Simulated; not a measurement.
# HgMo3: one candidate structure

Where does HgMo3 go from the start given, ReO3 type (Pm-3m, No. 221)?

Method: DFT PBE, scalar-relativistic, plane waves, PAW.

## 1. The system as given

Symmetry: Pm-3m, No. 221, cubic system. The conventional cell has a = 4.439 Å, b = 4.439 Å, c = 4.439 Å, α = 90.00°, β = 90.00°, γ = 90.00°. Hg (site symmetry m-3m) is surrounded by 6 Mo at 2.22 Å. Around Mo (site symmetry 4/mmm) lie 2 Hg at 2.22 Å.

Structure file:

```cif
data_structure
_symmetry_space_group_name_H-M 'P 1'
_symmetry_Int_Tables_number 1
_cell_length_a 4.4392
_cell_length_b 4.4392
_cell_length_c 4.4392
_cell_angle_alpha 90.000
_cell_angle_beta 90.000
_cell_angle_gamma 90.000
_cell_volume 87.48
loop_
_atom_site_label
_atom_site_type_symbol
_atom_site_fract_x
_atom_site_fract_y
_atom_site_fract_z
_atom_site_occupancy
Hg1 Hg 0.00000 0.00000 0.00000 1
Mo1 Mo 0.50000 0.00000 0.00000 1
Mo2 Mo 0.00000 0.50000 0.00000 1
Mo3 Mo 0.00000 0.00000 0.50000 1
```

This is candidate A: ReO3 type (Pm-3m, No. 221).

## 2. Quick check of gap, pressure and forces (candidate A)

input.yaml

```yaml
crystal:
  lattice:
    - [4.4391584309, 0.0, 0.0]
    - [0.0, 4.4391584309, 0.0]
    - [0.0, 0.0, 4.4391584309]
  atoms:
    - { symbol: Hg, position: [0.0, 0.0, 0.0] }
    - { symbol: Mo, position: [0.5, 0.0, 0.0] }
    - { symbol: Mo, position: [0.0, 0.5, 0.0] }
    - { symbol: Mo, position: [0.0, 0.0, 0.5] }
basis:
  ecutwfc: 420
kpoints:
  mp_grid: { grid: [4, 4, 4] }
hamiltonian:
  xc: pbe
scf:
  occupations: { method: gaussian, width: 0.1 }
  lower_state_search: "off"
output:
  forces: true
  stress: true
  eigenvalues: true
```

Command:

```console
> dft run input.yaml --threads 1 --pin off --max-ram 2560MiB --backend cpu --events-out ev --progress --plain --runs-dir out
```

Log, shortened:

```text
Warning: RAYON_NUM_THREADS=1 ignored (pool sized by the plan → 1); use --threads N
[...]
Pseudopotentials: kind: paw
Pseudopotential: Hg, paw, valence charge 20, recommended cutoff 420 eV (normal), Hg.paw
Pseudopotential: Mo, paw, valence charge 14, recommended cutoff 420 eV (normal), Mo.paw
Functional definition: PBE
[...]
Crystal: 4 atoms, lattice volume = 87.479 Å³
Basis set: ecut = 420 eV, 1743 PW (Γ), exchange–correlation on 60×60×60 points (8 copies of the dense FFT grid, shifted against one another)
Bands: 38, of which v1, the nominal top of the filled ones, is band 31 counted from 1 (30 counted from 0)
Symmetry: 48 space group operations
Space group: Pm-3m (ITA 221), of the structure as read, at distance tolerance 4.4e-5 Å
k-points: 10 of 64
[...]
SCF iter   1: F=—  HF=-28661.387796 eV  |F-HF|=—  |Δ(HF+E_count)|=         —  Δρ=2.19e-2  dr2=2.14e-1  ethr=1.77e-3  ⟨swp⟩=6.3  Hψ=1430  notcnv=0
[...]
SCF iter   7: F=-28661.367661 eV  HF=-28661.367661 eV  |F-HF|=1.34e-9  |Δ(HF+E_count)|=   3.20e-8  Δρ=1.81e-6  dr2=2.18e-9  ethr=1.61e-10  ⟨swp⟩=9.9  Hψ=1512  notcnv=0
[...]
SCF converged after 7 iterations
Free energy (F): -28661.367661 eV
[...]
E sigma→0 (E₀):  -28661.356122 eV
Entropy (-TS):   -0.023078 eV (-5.770 meV/atom)
Fermi energy:    14.416038 eV
[...]
--- Forces (eV/Å), atoms counted from 1 ---
  atom   1  Hg     0.00000000    -0.00000000     0.00000000
  atom   2  Mo    -0.00000000    -0.00000000     0.00000000
  atom   3  Mo     0.00000000     0.00000000    -0.00000000
  atom   4  Mo     0.00000000     0.00000000     0.00000000
[...]
--- Stress (GPa, compression-positive) ---
       60.658516       0.000000       0.000000
       -0.000000      60.658516       0.000000
        0.000000       0.000000      60.658516
  P = ⅓ Tr σ = 60.6585 GPa (606.585 kbar)
--- Band table (eV; the first three rows and the last of 10) ---
[...]
```

It took 2.2 s on 1 thread of Intel Xeon Platinum 8259CL at 2.50GHz (Skylake/Cascade Lake), shared host; peak memory 0.36 GiB.

Read-out: pressure 60.7 GPa, largest force 0.00 eV/Å, gap on this mesh none (metal). With stress or forces this large, a rough relaxation on a coarse mesh goes ahead of the careful one.

## 3. A loose first relaxation (candidate A)

input.yaml: that of step 2 with these lines changed.

```diff
@@ -23 +23,6 @@
   eigenvalues: true
+relax:
+  adjacent_minimum: "off"
+  f_tol: 0.04
+  max_steps: 70
+  cell: { stress_tol: 0.4 }
```

Command:

```console
> dft run input.yaml --threads 1 --pin off --max-ram 2560MiB --backend cpu --events-out ev --progress --plain --runs-dir out
```

Log:

```text
Warning: RAYON_NUM_THREADS=1 ignored (pool sized by the plan → 1); use --threads N
Engine: dft, x86_64-unknown-linux-gnu
Pseudopotentials: kind: paw
Pseudopotential: Hg, paw, valence charge 20, recommended cutoff 420 eV (normal), Hg.paw
Pseudopotential: Mo, paw, valence charge 14, recommended cutoff 420 eV (normal), Mo.paw
Functional definition: PBE
  parameter kappa = 0.804
  parameter beta = 0.06672455060314922
  exchange = pbe_x(kappa = kappa, mu = beta*pi^2/3)
  correlation = pbe_c(beta = beta)
Crystal: 4 atoms, lattice volume = 87.479 Å³
Basis set: ecut = 420 eV, 1743 PW (Γ), exchange–correlation on 60×60×60 points (8 copies of the dense FFT grid, shifted against one another)
Bands: 38, of which v1, the nominal top of the filled ones, is band 31 counted from 1 (30 counted from 0)
Symmetry: 48 space group operations
Space group: Pm-3m (ITA 221), of the structure as read, at distance tolerance 4.4e-5 Å
k-points: 10 of 64
Non-local potential: Hg, projectors of the file, l = 0: 3, l = 1: 2, l = 2: 2, l = 3: 1
Non-local potential: Mo, projectors of the file, l = 0: 3, l = 1: 2, l = 2: 2, l = 3: 1
PAW form: soft (Blöchl's): semilocal exchange-correlation on the pseudo side does not see the compensation charge
PAW one-centre angular grid: Hg, 590 points (default); XC on 64 Gauss nodes
PAW one-centre angular grid: Mo, 590 points (default); XC on 64 Gauss nodes
Initial density: superposition of atomic densities (neutral atoms: chi_scale 0, normalization atom), corrected by the library's trained network
Initial wavefunctions: pseudopotential atomic-orbital guess
Functional: x = pbe(κ = 0.804, μ = 0.2195149727645171), c = pbe(β = 0.06672455060314922)
SCF iter   1: F=—  HF=-28661.387796 eV  |F-HF|=—  |Δ(HF+E_count)|=         —  Δρ=2.19e-2  dr2=2.14e-1  ethr=1.77e-3  ⟨swp⟩=6.3  Hψ=1430  notcnv=0
preconditioner: auto → LDOS  [metal: Δε(μ)=0.067 eV  Ē_g=6.261 eV  σ=0.100 eV  W_gap=0.35  n_scr=26 (ndim 8)  ℏωp=21.7 eV  f_vac=0.058  D(μ)=4.59/eV (n_scr^D=32)  β→1.0]
SCF iter   2: F=—  HF=-28661.372990 eV  |F-HF|=—  |Δ(HF+E_count)|=   1.48e-2  Δρ=6.27e-3  dr2=2.27e-2  ethr=3.46e-4  ⟨swp⟩=2.8  Hψ=745  notcnv=0  defer=12
SCF iter   3: F=—  HF=-28661.369326 eV  |F-HF|=—  |Δ(HF+E_count)|=   3.66e-3  Δρ=2.63e-3  dr2=4.95e-3  ethr=3.66e-5  ⟨swp⟩=2.0  Hψ=668  notcnv=0  defer=12
SCF iter   4: F=—  HF=-28661.367808 eV  |F-HF|=—  |Δ(HF+E_count)|=   1.52e-3  Δρ=7.60e-4  dr2=4.93e-4  ethr=7.99e-6  ⟨swp⟩=2.3  Hψ=578  notcnv=0  defer=12
SCF iter   5: F=—  HF=-28661.367676 eV  |F-HF|=—  |Δ(HF+E_count)|=   1.31e-4  Δρ=1.60e-4  dr2=1.51e-5  ethr=7.95e-7  ⟨swp⟩=2.9  Hψ=621  notcnv=0  defer=12
SCF iter   6: F=—  HF=-28661.367661 eV  |F-HF|=—  |Δ(HF+E_count)|=   1.50e-5  Δρ=1.95e-5  dr2=1.66e-7  ethr=2.43e-8  ⟨swp⟩=2.0  Hψ=682  notcnv=0  defer=12
SCF iter   7: F=-28661.367661 eV  HF=-28661.367661 eV  |F-HF|=1.33e-9  |Δ(HF+E_count)|=   3.21e-8  Δρ=1.81e-6  dr2=2.19e-9  ethr=1.61e-10  ⟨swp⟩=10.0  Hψ=1513  notcnv=0
SCF 1 converged in 7 iterations: F = -28661.367661 eV  dr2 = 2.19e-9
relax step   1: F+E_penalty+E_count = -28661.36766132 eV  Δ(F+E_penalty+E_count) = +0.000e0 eV  max|allowed force component| = 3.045e-28 eV/Å  Δτ_max = 0.0000 Å  P = +60.659 GPa  Ω = 87.479 Å³  (7 SCF iters, dr2 threshold 1.00e-7 eV, accepted)
Crystal: 4 atoms, lattice volume = 100.906 Å³
Basis set: ecut = 420 eV, 1935 PW (Γ), exchange–correlation on 60×60×60 points (8 copies of the dense FFT grid, shifted against one another)
Initial density: handed on by an earlier stage of this run
Initial wavefunctions: those handed on with the density
iter 1 solved again at ethr=1.26e-4 eV; its pass at ethr=3.10e-3 eV (dr2=7.83e-2 eV) is discarded
SCF iter   1: F=—  HF=-28664.896597 eV  |F-HF|=—  |Δ(HF+E_count)|=         —  Δρ=8.03e-3  dr2=7.90e-2  ethr=1.26e-4  ⟨swp⟩=1.0  Hψ=1926  notcnv=0
preconditioner: auto → LDOS  [insulator: Δε(μ)=0.127 eV  Ē_g=5.701 eV  σ=0.100 eV  W_gap=0.59  n_scr=26 (ndim 8)  ℏωp=20.2 eV  f_vac=0.072  D(μ)=2.91/eV (n_scr^D=18)  ε∞_Penn≈13.6  β→1.0]
SCF iter   2: F=—  HF=-28664.893213 eV  |F-HF|=—  |Δ(HF+E_count)|=   3.38e-3  Δρ=5.97e-3  dr2=4.73e-2  ethr=1.26e-4  ⟨swp⟩=2.0  Hψ=591  notcnv=0
SCF iter   3: F=—  HF=-28664.881881 eV  |F-HF|=—  |Δ(HF+E_count)|=   1.13e-2  Δρ=7.57e-4  dr2=4.52e-4  ethr=7.63e-5  ⟨swp⟩=2.0  Hψ=576  notcnv=0
SCF iter   4: F=—  HF=-28664.881843 eV  |F-HF|=—  |Δ(HF+E_count)|=   3.84e-5  Δρ=2.70e-4  dr2=5.42e-5  ethr=7.29e-7  ⟨swp⟩=2.0  Hψ=677  notcnv=0
SCF iter   5: F=—  HF=-28664.881798 eV  |F-HF|=—  |Δ(HF+E_count)|=   4.46e-5  Δρ=7.40e-5  dr2=6.36e-6  ethr=8.75e-8  ⟨swp⟩=2.0  Hψ=668  notcnv=0
SCF iter   6: F=-28664.881798 eV  HF=-28664.881798 eV  |F-HF|=6.68e-8  |Δ(HF+E_count)|=   5.15e-7  Δρ=1.23e-5  dr2=1.14e-7  ethr=6.45e-10  ⟨swp⟩=5.9  Hψ=1668  notcnv=0
SCF 2 converged in 6 iterations: F = -28664.881798 eV  dr2 = 1.14e-7
relax step   2: F+E_penalty+E_count = -28664.88179793 eV  Δ(F+E_penalty+E_count) = -3.514e0 eV  max|allowed force component| = 1.006e-29 eV/Å  Δτ_max = 0.0000 Å  P = +26.678 GPa  Ω = 100.906 Å³  energy of the carried Pulay correction = -3.894e-3 eV  (6 SCF iters, dr2 threshold 4.00e-7 eV, accepted)
Crystal: 4 atoms, lattice volume = 114.673 Å³
Basis set: ecut = 420 eV, 2205 PW (Γ), exchange–correlation on 60×60×60 points (8 copies of the dense FFT grid, shifted against one another)
iter 1 solved again at ethr=8.13e-5 eV; its pass at ethr=3.10e-3 eV (dr2=5.04e-2 eV) is discarded
SCF iter   1: F=—  HF=-28666.291384 eV  |F-HF|=—  |Δ(HF+E_count)|=         —  Δρ=6.51e-3  dr2=5.07e-2  ethr=8.13e-5  ⟨swp⟩=1.3  Hψ=1890  notcnv=0
preconditioner: auto → LDOS  [insulator: Δε(μ)=0.153 eV  Ē_g=5.068 eV  σ=0.100 eV  W_gap=0.67  n_scr=26 (ndim 8)  ℏωp=19.0 eV  f_vac=0.090  D(μ)=4.04/eV (n_scr^D=26)  ε∞_Penn≈15.0  β→1.0]
SCF iter   2: F=—  HF=-28666.284449 eV  |F-HF|=—  |Δ(HF+E_count)|=   6.94e-3  Δρ=3.58e-3  dr2=1.42e-2  ethr=8.13e-5  ⟨swp⟩=2.0  Hψ=547  notcnv=0
SCF iter   3: F=—  HF=-28666.281321 eV  |F-HF|=—  |Δ(HF+E_count)|=   3.13e-3  Δρ=9.80e-4  dr2=9.24e-4  ethr=2.29e-5  ⟨swp⟩=2.0  Hψ=657  notcnv=0
SCF iter   4: F=—  HF=-28666.281121 eV  |F-HF|=—  |Δ(HF+E_count)|=   2.01e-4  Δρ=1.52e-4  dr2=1.88e-5  ethr=1.49e-6  ⟨swp⟩=2.0  Hψ=653  notcnv=0
SCF iter   5: F=—  HF=-28666.280761 eV  |F-HF|=—  |Δ(HF+E_count)|=   3.60e-4  Δρ=5.40e-5  dr2=3.36e-6  ethr=3.03e-8  ⟨swp⟩=2.3  Hψ=578  notcnv=0
SCF iter   6: F=-28666.280761 eV  HF=-28666.280761 eV  |F-HF|=1.94e-9  |Δ(HF+E_count)|=   1.12e-7  Δρ=9.28e-6  dr2=9.54e-8  ethr=6.45e-10  ⟨swp⟩=3.4  Hψ=1525  notcnv=0
SCF 3 converged in 6 iterations: F = -28666.280761 eV  dr2 = 9.54e-8
relax step   3: F+E_penalty+E_count = -28666.28076128 eV  Δ(F+E_penalty+E_count) = -1.399e0 eV  max|allowed force component| = 2.597e-30 eV/Å  Δτ_max = 0.0000 Å  P = +7.852 GPa  Ω = 114.673 Å³  energy of the carried Pulay correction = -7.354e-3 eV  (6 SCF iters, dr2 threshold 4.00e-7 eV, accepted)
[... 11 lines left out ...]
relax step   4: F+E_penalty+E_count = -28666.48135344 eV  Δ(F+E_penalty+E_count) = -2.006e-1 eV  max|allowed force component| = 4.552e-30 eV/Å  Δτ_max = 0.0000 Å  P = +1.797 GPa  Ω = 121.581 Å³  energy of the carried Pulay correction = -8.922e-3 eV  (6 SCF iters, dr2 threshold 4.00e-7 eV, accepted)
[... 11 lines left out ...]
relax step   5: F+E_penalty+E_count = -28666.49432775 eV  Δ(F+E_penalty+E_count) = -1.297e-2 eV  max|allowed force component| = 7.165e-30 eV/Å  Δτ_max = 0.0000 Å  P = -0.078 GPa  Ω = 124.146 Å³  energy of the carried Pulay correction = -9.479e-3 eV  (6 SCF iters, dr2 threshold 4.00e-7 eV, accepted)
[... 12 lines left out ...]
relax step   6: F+E_penalty+E_count = -28666.54917693 eV  Δ(F+E_penalty+E_count) = -5.485e-2 eV  max|allowed force component| = 9.433e-30 eV/Å  Δτ_max = 0.0000 Å  P = +0.778 GPa  Ω = 124.146 Å³  stress off target by 7.78e-1 GPa  SCF on the basis re-selected at this cell (its energy is not comparable with the rows above)  (7 SCF iters)
[... 11 lines left out ...]
relax step   7: F+E_penalty+E_count = -28666.55202332 eV  Δ(F+E_penalty+E_count) = -2.846e-3 eV  max|allowed force component| = 7.626e-30 eV/Å  Δτ_max = 0.0000 Å  P = +0.100 GPa  Ω = 125.266 Å³  energy of the carried Pulay correction = -2.010e-4 eV  (5 SCF iters, dr2 threshold 4.00e-7 eV, accepted)
iter 1 solved again at ethr=2.80e-7 eV; its pass at ethr=3.10e-3 eV (dr2=1.73e-4 eV) is discarded
SCF iter   1: F=—  HF=-28666.552043 eV  |F-HF|=—  |Δ(HF+E_count)|=         —  Δρ=6.64e-5  dr2=2.36e-7  ethr=2.80e-7  ⟨swp⟩=4.0  Hψ=2437  notcnv=0
preconditioner: auto → LDOS  [insulator: Δε(μ)=0.161 eV  Ē_g=4.643 eV  σ=0.100 eV  W_gap=0.74  n_scr=26 (ndim 8)  ℏωp=18.2 eV  f_vac=0.105  D(μ)=5.14/eV (n_scr^D=32)  ε∞_Penn≈16.3  β→1.0]
SCF iter   2: F=—  HF=-28666.552227 eV  |F-HF|=—  |Δ(HF+E_count)|=   1.84e-4  Δρ=7.63e-6  dr2=4.76e-8  ethr=3.80e-10  ⟨swp⟩=3.0  Hψ=752  notcnv=0
SCF iter   3: F=—  HF=-28666.552227 eV  |F-HF|=—  |Δ(HF+E_count)|=   5.92e-8  Δρ=3.11e-6  dr2=8.12e-9  ethr=7.67e-11  ⟨swp⟩=2.1  Hψ=637  notcnv=0
SCF iter   4: F=-28666.552227 eV  HF=-28666.552227 eV  |F-HF|=3.24e-9  |Δ(HF+E_count)|=   7.29e-8  Δρ=4.73e-7  dr2=3.72e-10  ethr=4.13e-12  ⟨swp⟩=5.5  Hψ=1250  notcnv=0
SCF 8 converged in 4 iterations: F = -28666.552227 eV  dr2 = 3.72e-10
relax step   8: F+E_penalty+E_count = -28666.55222732 eV  Δ(F+E_penalty+E_count) = -2.040e-4 eV  max|allowed force component| = 1.348e-29 eV/Å  Δτ_max = 0.0000 Å  P = +0.097 GPa  Ω = 125.266 Å³  stress off target by 9.72e-2 GPa  SCF on the basis re-selected at this cell (its energy is not comparable with the rows above)  (4 SCF iters)
basis re-selected at this cell: Δ(F+E_penalty+E_count) = -2.040e-4 eV, ΔP = -0.003 GPa vs the last step (what re-selecting the basis moved, of the pressure what is left beyond the Pulay correction that the steps carried, after the strain that the cell walked since its last selection, with what the two solves' SCF thresholds leave and, on support functions, any second-order correction that the steps lacked; it is no measure of the basis error at this ecutwfc). This SCF's stress stands 9.72e-2 GPa from its target on what of the cell is left free (relax.cell.stress_tol is 4.00e-1 GPa) and its largest allowed force component is 1.35e-29 eV/Å (relax.f_tol is 4.00e-2 eV/Å): within both
SCF converged after 4 iterations
Free energy (F): -28666.552227 eV
Harris-Foulkes:  -28666.552227 eV  (|F-HF|=3.24e-9)
Internal energy: -28666.526542 eV  (E = F + TS)
E sigma→0 (E₀):  -28666.539385 eV
Entropy (-TS):   -0.025685 eV (-6.421 meV/atom)
Fermi energy:    8.760986 eV
--- Per-component energies (eV) ---
  E_band       = -1195.218093
  E_kinetic    = 1916.335943
  E_local      = -9247.378444  (includes V_loc(G=0)·N_el)
  E_nonlocal   = 504.795761
  E_hartree    = 3718.570362
  E_xc         = -759.614839
  E_vxc        = -934.096908  (∫ρ·V_xc dr)
  E_paw        = -19547.864605  (= ΣΔE_a)
  E_vpaw       = -872.017168  (= ΣTr[D̂ρ^β])
  E_aug_tail   = 0.001039  (compensation charges beyond the density's cutoff)
  E_ewald      = -5251.371759
  E_smearing   = -0.025685  (= −TS)
  E_closure    = -0.000000  (closes the sum)
  Σ components = -28666.552227   (vs F -28666.552227, Δ=0.00e0)
--- Forces (eV/Å), atoms counted from 1 ---
  atom   1  Hg    -0.00000000     0.00000000     0.00000000
  atom   2  Mo     0.00000000     0.00000000     0.00000000
  atom   3  Mo     0.00000000    -0.00000000     0.00000000
  atom   4  Mo     0.00000000     0.00000000    -0.00000000
  max |Σ_I F_I| component: 1.76e-29 eV/Å
--- Stress (GPa, compression-positive) ---
        0.097228      -0.000000      -0.000000
       -0.000000       0.097228      -0.000000
       -0.000000      -0.000000       0.097228
  P = ⅓ Tr σ = 0.0972 GPa (0.972 kbar)
--- Band table (eV; the first three rows and the last of 10) ---
  k-point 0: bands = ["-107.5235", "-55.9631", "-55.9631", "-55.9631", "-52.3230", "-52.3116", "-52.3116", "-26.4916", "-26.4916", "-26.4916", "-26.3302", "-26.3302", "-26.3302", "-26.3291", "-26.3291", "-26.3291", "-0.5371", "-0.5371", "0.1282", "0.1282", "0.1282", "0.8929", "6.4403", "7.5579", "7.5579", "8.2294", "8.2294", "8.2294", "9.1788", "9.1788", "9.1788", "9.8606", "9.8606", "9.8606", "10.0098", "10.0098", "10.0098", "10.0604"]
  k-point 1: bands = ["-107.5235", "-55.9659", "-55.9631", "-55.9631", "-52.3206", "-52.3115", "-52.3092", "-26.5062", "-26.4885", "-26.4885", "-26.3363", "-26.3333", "-26.3333", "-26.3304", "-26.3295", "-26.3295", "-0.5342", "-0.2954", "0.1323", "0.2236", "0.2236", "1.3186", "6.7040", "7.4654", "7.8451", "7.8995", "7.8995", "8.3033", "8.3033", "8.6654", "8.6654", "9.0493", "9.3345", "9.3345", "9.7547", "9.8069", "10.0103", "10.5702"]
  k-point 2: bands = ["-107.5235", "-55.9686", "-55.9631", "-55.9631", "-52.3192", "-52.3115", "-52.3059", "-26.5219", "-26.4853", "-26.4853", "-26.3425", "-26.3371", "-26.3371", "-26.3307", "-26.3295", "-26.3295", "-0.5313", "-0.1245", "0.1364", "0.3245", "0.3245", "2.0934", "6.2804", "7.2409", "7.4533", "7.4533", "7.7716", "8.3117", "8.4125", "8.4838", "8.4838", "8.8857", "8.9107", "9.2511", "9.2876", "9.2876", "10.0108", "10.5609"]
  k-point 9: bands = ["-107.5235", "-55.9686", "-55.9686", "-55.9686", "-52.3059", "-52.3059", "-52.3059", "-26.5985", "-26.4831", "-26.4831", "-26.3748", "-26.3748", "-26.3748", "-26.3001", "-26.3001", "-26.3001", "0.5034", "0.5034", "0.5258", "0.5258", "0.5258", "3.9769", "5.4585", "5.4585", "5.4585", "7.4360", "8.0496", "8.0496", "8.0496", "8.3340", "8.3340", "8.3340", "9.4339", "9.4339", "9.9012", "9.9012", "9.9012", "10.7930"]
--- Relaxed structure (6 steps of the walk, 6 accepted, 2 SCFs on fresh bases) ---
  F+E_penalty+E_count = -28666.55222732 eV   max|allowed force component| = 1.348e-29 eV/Å   (the final SCF, on the basis selected at the relaxed cell)
  cell:  # Å, volume = 125.2661 Å³
    - [5.003545191616639, -4.65433069893582e-33, -7.735818609955397e-33]
    - [-1.572842787916242e-33, 5.003545191616639, 0.0]
    - [-3.627168061929294e-33, 0.0, 5.003545191616639]
  atoms:
    - { symbol: Hg, position: [-7.556224988795846e-34, 6.507753578873449e-35, -1.193088156123967e-34] }
    - { symbol: Mo, position: [0.5, -3.109260043235033e-34, 5.42312798239073e-35] }
    - { symbol: Mo, position: [5.025431930344214e-34, 0.5, 1.0846255964743308e-35] }
    - { symbol: Mo, position: [3.7238812145747335e-34, 1.2292423426747174e-34, 0.5] }
```

It took 21 s on 1 thread of Intel Xeon Platinum 8259CL at 2.50GHz (Skylake/Cascade Lake), shared host; peak memory 0.43 GiB.

The steps of the relaxation:

```csv
step,E - E(step 1) (eV/cell),largest force component (eV/Å),pressure (GPa),volume (Å³)
1,0.0000,0.0000,60.66,87.48
2,-3.5141,0.0000,26.68,100.91
3,-4.9131,0.0000,7.85,114.67
4,-5.1137,0.0000,1.80,121.58
5,-5.1267,0.0000,-0.08,124.15
6,-5.1815,0.0000,0.78,124.15
7,-5.1844,0.0000,0.10,125.27
8,-5.1846,0.0000,0.10,125.27
```

Step 1 is the start. Steps 6, 8 each repeat the geometry before them on a plane-wave basis chosen anew, so the energy can jump there without any move.

|  | before | after | change |
| --- | --- | --- | --- |
| a (Å) | 4.439 | 5.004 | +12.7 % |
| b (Å) | 4.439 | 5.004 | +12.7 % |
| c (Å) | 4.439 | 5.004 | +12.7 % |
| volume (Å³/atom) | 21.87 | 31.32 | +43.2 % |
| shortest distance (Å) | 2.220 | 2.502 | +12.7 % |
| space group (0.01 Å) | Pm-3m | Pm-3m | same |

The run keeps the 48 symmetry operations of the start, so it could not have lowered the symmetry.

(Part 1 of 2 ends here.)
